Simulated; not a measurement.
# Al2Pd: the cost of one run

Program: an electronic-structure code. Level of theory: DFT PBE, scalar-relativistic, plane waves, PAW. These are calculated values, not measurements.

1 further run of the same task is left out (set aside as unsound or not needed).

## (1) The structure to begin with

The structure is monoclinic, space group C2/m (No. 12). Conventional cell: a = 7.402 Å, b = 4.328 Å, c = 7.143 Å, α = 90.00°, β = 118.68°, γ = 90.00°. Around Al (site symmetry m) lie 4 Pd at 2.56 to 2.67 Å and 5 Al at 2.85 to 2.91 Å. Around Al (site symmetry m) lie 4 Pd at 2.53 to 2.65 Å and 5 Al at 2.79 to 2.90 Å. Pd (site symmetry m) has 8 Al at 2.53 to 2.67 Å as nearest neighbours.

Structure file:

```
Al Pd
1.0
     3.70120   -2.16390    0.01202
     3.70120    2.16390    0.01202
    -3.44796    0.00000    6.25591
Al Pd
4 2
Direct
  0.76511 0.76511 0.87230
  0.67272 0.67272 0.36073
  0.23489 0.23489 0.12770
  0.32728 0.32728 0.63927
  0.02844 0.02844 0.72035
  0.97156 0.97156 0.27965
```

The cell was relaxed beforehand at this level, from a generated guess; it is a trial structure. At a tolerance of 0.05 Å it has space group C2/m (No. 12); it has 16.73 Å³/atom, an uncorrected energy of -0.62 eV/atom over the elements.

## (2) Bands, states and charges

Contents of input.yaml:

```yaml
crystal:
  lattice:
    - [3.7011979792, -2.1639024917, 0.012023692]
    - [3.7011979792, 2.1639024917, 0.012023692]
    - [-3.4479630573, 0.0, 6.2559056813]
  atoms:
    - { symbol: Al, position: [0.7651077576, 0.7651077576, 0.8723033841] }
    - { symbol: Al, position: [0.6727190368, 0.6727190368, 0.3607299083] }
    - { symbol: Al, position: [0.2348922424, 0.2348922424, 0.1276966159] }
    - { symbol: Al, position: [0.3272809632, 0.3272809632, 0.6392700917] }
    - { symbol: Pd, position: [0.0284423082, 0.0284423082, 0.7203472101] }
    - { symbol: Pd, position: [0.9715576918, 0.9715576918, 0.2796527899] }
basis:
  ecutwfc: 420
kpoints:
  mp_grid: { grid: [10, 10, 6] }
  band_path:
    path:
      - [[0.0, 0.0, 0.0], [-0.36101404, 0.36101404, 0.0]]
      - [[-0.63898596, -0.36101404, 0.0], [-0.5, -0.5, 0.0], [0.0, 0.0, 0.0], [-0.5, -0.5, 0.5], [-0.69418914, -0.30581086, 0.5]]
      - [[-0.30581086, 0.30581086, 0.5], [0.0, 0.0, 0.5], [0.0, 0.0, 0.0]]
      - [[-0.5, 0.0, 0.5], [0.0, 0.0, 0.0], [-0.5, 0.0, 0.0]]
    npoints: 14
hamiltonian:
  xc: pbe
scf:
  occupations: { method: gaussian, width: 0.1 }
  n_extra_bands: 15
output:
  forces: true
  stress: true
  eigenvalues: true
  populations: true
  dos: { projected: true, de: 0.02, nscf_kmesh: { grid: [12, 12, 8] } }
  bader: true
```

Started as:

```bash
dft run input.yaml --threads 1 --pin off --max-ram 2560MiB --backend cpu --events-out ev --progress --plain --runs-dir out
```

Q: Estimate wall time and peak memory on 1 thread of AMD EPYC 9R45 (Zen 5), shared host.

About 91 s, with a peak of 1 GiB.
